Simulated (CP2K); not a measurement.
# CH3GeNSe (SMILES N#[C][GeH2][SeH]) at PM3

What is the energy change on altering one bond length of CH3GeNSe at PM3? 

The results are computed with CP2K 2026.2.

3 further runs of the same task are left out: 1 that didn't finish, 2 set aside as unsound or not needed.

## 1. Starting point

The species is CH3GeNSe (7 atoms), meant as a singlet with charge 0. SMILES: `N#[C][GeH2][SeH]`. The shape comes from GFN2-xTB, which is rough for such elements, and wasn't checked as a minimum. This is one conformer, not always the lowest.

Bond lengths: N1–C2 1.144 Å, C2–Ge3 1.924 Å, Ge3–Se4 2.315 Å, Ge3–H5 1.509 Å, Ge3–H6 1.503 Å, Se4–H7 1.443 Å. Angles: N1–C2–Ge3 179.4°, C2–Ge3–Se4 111.1°, C2–Ge3–H5 105.4°, C2–Ge3–H6 106.7°, Se4–Ge3–H5 113.5°, Se4–Ge3–H6 109.4°, Ge3–Se4–H7 93.5°, H5–Ge3–H6 110.6°.

## 2. Energy and forces at PM3

File molecule.xyz:

```xyz
7

N      1.667010    -1.645080     1.256490
C      0.967350    -0.815560     0.894160
Ge    -0.208130     0.572260     0.265270
Se    -1.592320    -0.209700    -1.417890
H      0.698730     1.696140    -0.173900
H     -1.042520     0.996160     1.441590
H     -0.490130    -0.594230    -2.265720
```

File mol.inp:

```
&force_eval
 method Quickstep
 &dft
  &qs
   method PM3
   eps_default 1.0E-10
   &se
    &coulomb
     cutoff [angstrom] 50
     rc_range [angstrom] 0
    &end coulomb
    &exchange
     cutoff [angstrom] 50
     rc_range [angstrom] 0
    &end exchange
   &end se
  &end qs
  ! no periodic images
  &poisson
   periodic NONE
   poisson_solver ANALYTIC
  &end poisson
  ! SCF settings
  &scf
   scf_guess ATOMIC
   eps_scf 1.0E-07
   max_scf 150
   added_mos 4
   &diagonalization
    algorithm STANDARD
   &end diagonalization
   &mixing
    method DIRECT_P_MIXING
    alpha 0.4
   &end mixing
  &end scf
  ! extra output
  &print
   &moments
    periodic F
    reference COM
    max_moment 1
   &end moments
   &mo ON
    energies T
    occupation_numbers T
    ndigits 6
    &each
     qs_scf 0
    &end each
    add_last NUMERIC
   &end mo
   &hirshfeld OFF
   &end hirshfeld
  &end print
 &end dft
 &subsys
  ! box in angstrom
  &cell
   abc 11.3 11.3 11.7
   periodic NONE
  &end cell
  &topology
   coord_file_name molecule.xyz
   coord_file_format XYZ
   &center_coordinates
   &end center_coordinates
  &end topology
 &end subsys
 &print
  &forces ON
  &end forces
 &end print
&end force_eval

&global
 project mol
 run_type ENERGY_FORCE
 print_level MEDIUM
&end global
```

Launch:

```console
OMP_NUM_THREADS=1 cp2k.psmp -i mol.inp > mol.out 2>&1
```

What it wrote, shortened:

```text
CP2K| version string:                                       CP2K version 2026.2
[...]
 GLOBAL| Method name                                                        CP2K
[...]
 GLOBAL| Run type                                                   ENERGY_FORCE
[...]
                             - Atoms:                                          7
[...]
                             - Spherical basis functions:                     19
[...]
 Number of electrons:                                                         22
[...]
     1 P_Mix/Diag. 0.40E+00    0.0     0.80478430       -18.2109027368 -1.82E+01
[...]
    24 DIIS/Diag.  0.57E-07    0.0     0.00000006       -22.3354031763 -3.20E-14
  *** SCF run converged in    24 steps ***
  Core-core repulsion energy [eV]:                            922.30891903140014
  Core Hamiltonian energy [eV]:                              -947.38833233005778
  Two-electron integral energy [eV]:                        -1165.39563224308495
  Electronic energy [eV]:                                   -1530.08614845160037
  Total energy [eV]:                                         -607.77722942020011
  Atomic reference energy [eV]:                               610.17852901293668
  Heat of formation [kcal/mol]:                                55.37528850439292
[...]
 SE_DIPOLE| Moment [Debye]          1.14090545      -2.73951754       1.15345943
 SE_DIPOLE| Derivative [a.u.]       0.00000000       0.00000000       0.00000000
 ENERGY| Total FORCE_EVAL ( QS ) energy [hartree]            -22.335403176261615
 FORCES| Atomic forces [hartree/bohr]
 FORCES|   Atom     x               y               z               |f|
 FORCES|      1  2.25106697E-02 -2.64037467E-02  1.20670663E-02   3.67355710E-02
 FORCES|      2 -3.85479026E-02  4.40262528E-02 -2.13534942E-02   6.22914395E-02
 FORCES|      3  3.55197118E-02 -1.60966979E-02  2.64321516E-02   4.71106384E-02
 FORCES|      4 -1.88868325E-02 -5.91189991E-03 -1.35191196E-02   2.39672609E-02
 FORCES|      5 -1.01855520E-03  2.97486606E-03 -5.94241185E-04   3.20006333E-03
 FORCES|      6 -3.55483768E-03  3.01133756E-03  9.01252090E-04   4.74523762E-03
 FORCES|      7  3.97774632E-03 -1.60011193E-03 -3.93361499E-03   5.81860386E-03
 FORCES| Sum    -6.24500451E-17  1.31838984E-16  1.31838984E-16
 FORCES| Total atomic force                                       1.96629203E-16
[...]
```

Run time: 0.42 s. Hardware: 1 thread of Arm Neoverse N1, shared host; peak memory 0.14 GiB.

## 3. The distorted shape at the same level

File molecule.xyz:

```xyz
7

N      1.528566    -1.723290     1.088143
C      0.828906    -0.893770     0.725813
Ge    -0.346574     0.494050     0.096923
Se    -1.592320    -0.209700    -1.417890
H      0.560286     1.617930    -0.342247
H     -1.180964     0.917950     1.273243
H     -0.490130    -0.594230    -2.265720
```

File molecule.inp:

```
&GLOBAL
    PROJECT molecule
    RUN_TYPE ENERGY_FORCE
    PRINT_LEVEL MEDIUM
&END GLOBAL

&FORCE_EVAL
    METHOD QUICKSTEP
    &DFT
        &QS
            METHOD PM3
            EPS_DEFAULT 1.0E-10
            &SE
                &COULOMB
                    CUTOFF [angstrom] 50
                    RC_RANGE [angstrom] 0
                &END COULOMB
                &EXCHANGE
                    CUTOFF [angstrom] 50
                    RC_RANGE [angstrom] 0
                &END EXCHANGE
            &END SE
        &END QS
        &POISSON
            PERIODIC NONE
            POISSON_SOLVER ANALYTIC
        &END POISSON
        &SCF
            SCF_GUESS ATOMIC
            EPS_SCF 1.0E-07
            MAX_SCF 150
            ADDED_MOS 4
            &DIAGONALIZATION
                ALGORITHM STANDARD
            &END DIAGONALIZATION
            &MIXING
                METHOD DIRECT_P_MIXING
                ALPHA 0.4
            &END MIXING
        &END SCF
        &PRINT
            &MOMENTS
                PERIODIC F
                REFERENCE COM
                MAX_MOMENT 1
            &END MOMENTS
            &MO ON
                ENERGIES T
                OCCUPATION_NUMBERS T
                NDIGITS 6
                &EACH
                    QS_SCF 0
                &END EACH
                ADD_LAST NUMERIC
            &END MO
            &HIRSHFELD OFF
            &END HIRSHFELD
        &END PRINT
    &END DFT
    &SUBSYS
        &CELL
            ABC 11.1 11.3 11.5
            PERIODIC NONE
        &END CELL
        &TOPOLOGY
            COORD_FILE_NAME molecule.xyz
            COORD_FILE_FORMAT XYZ
            &CENTER_COORDINATES
            &END CENTER_COORDINATES
        &END TOPOLOGY
    &END SUBSYS
    &PRINT
        &FORCES ON
        &END FORCES
    &END PRINT
&END FORCE_EVAL
```

Launch:

```console
OMP_NUM_THREADS=1 cp2k.psmp -i molecule.inp > molecule.out 2>&1
```

What it wrote, shortened:

```text
CP2K| version string:                                       CP2K version 2026.2
[...]
 GLOBAL| Method name                                                        CP2K
[...]
 GLOBAL| Run type                                                   ENERGY_FORCE
[...]
                             - Atoms:                                          7
[...]
                             - Spherical basis functions:                     19
[...]
 Number of electrons:                                                         22
[...]
     1 P_Mix/Diag. 0.40E+00    0.0     0.80503200       -18.1674850019 -1.82E+01
[...]
    23 DIIS/Diag.  0.66E-07    0.0     0.00000009       -22.3142162526 -1.03E-13
  *** SCF run converged in    23 steps ***
  Core-core repulsion energy [eV]:                            942.40245864411827
  Core Hamiltonian energy [eV]:                              -947.69297603645123
  Two-electron integral energy [eV]:                        -1203.82037303317588
  Electronic energy [eV]:                                   -1549.60316255303906
  Total energy [eV]:                                         -607.20070390892090
  Atomic reference energy [eV]:                               610.17852901293668
  Heat of formation [kcal/mol]:                                68.67028368691825
[...]
 SE_DIPOLE| Moment [Debye]          1.29432270      -2.77514342       1.29719194
 SE_DIPOLE| Derivative [a.u.]       0.00000000       0.00000000       0.00000000
 ENERGY| Total FORCE_EVAL ( QS ) energy [hartree]            -22.314216252644670
 FORCES| Atomic forces [hartree/bohr]
 FORCES|   Atom     x               y               z               |f|
 FORCES|      1  2.23355515E-02 -2.67703024E-02  1.17757646E-02   3.67993829E-02
 FORCES|      2 -3.57201557E-02  4.41585162E-02 -1.84881944E-02   5.97303726E-02
 FORCES|      3  5.78830840E-02 -1.22644667E-03  5.53085480E-02   8.00686647E-02
 FORCES|      4 -4.61547215E-02 -2.10054032E-02 -4.55419712E-02   6.81583189E-02
 FORCES|      5  1.39998486E-03  4.15833654E-03  1.50474782E-03   4.63853278E-03
 FORCES|      6 -3.19170464E-03  3.69460278E-03  2.93254632E-03   5.69533987E-03
 FORCES|      7  3.44796158E-03 -3.00930313E-03 -7.49144105E-03   8.77872618E-03
 FORCES| Sum     2.01227923E-16 -7.63278329E-17  6.93889390E-17
 FORCES| Total atomic force                                       2.26127044E-16
[...]
```

Run time: 0.4 s. Hardware: 1 thread of Arm Neoverse N1, shared host; peak memory 0.14 GiB.

## 4. Outcome

At PM3:

```
                                                           quantity          value
                                          first shape: total energy   -22.33540 Eh
                                         first shape: dipole moment         3.18 D
                                           first shape: HOMO energy      -10.03 eV
                                           first shape: LUMO energy       -3.29 eV
                                         first shape: HOMO–LUMO gap        6.74 eV
             first shape: heat of formation at this unrelaxed shape  55.4 kcal/mol
                              first shape: largest force on an atom     3.203 eV/Å
                                      distorted shape: total energy   -22.31422 Eh
                                     distorted shape: dipole moment         3.33 D
                                       distorted shape: HOMO energy      -10.09 eV
                                       distorted shape: LUMO energy       -3.51 eV
                                     distorted shape: HOMO–LUMO gap        6.58 eV
         distorted shape: heat of formation at this unrelaxed shape  68.7 kcal/mol
                          distorted shape: largest force on an atom     4.117 eV/Å
energy change with the Ge3–Se4 bond shortened from 2.315 to 2.084 Å       0.577 eV
```

With the Ge3–Se4 bond shortened from 2.315 to 2.084 Å the energy rises by 0.58 eV (13.3 kcal/mol). The first shape isn't relaxed at this level, so the change isn't measured from a minimum. The largest force (first shape) is 3.20 eV/Å: the shape isn't a stationary point for this species at this level.
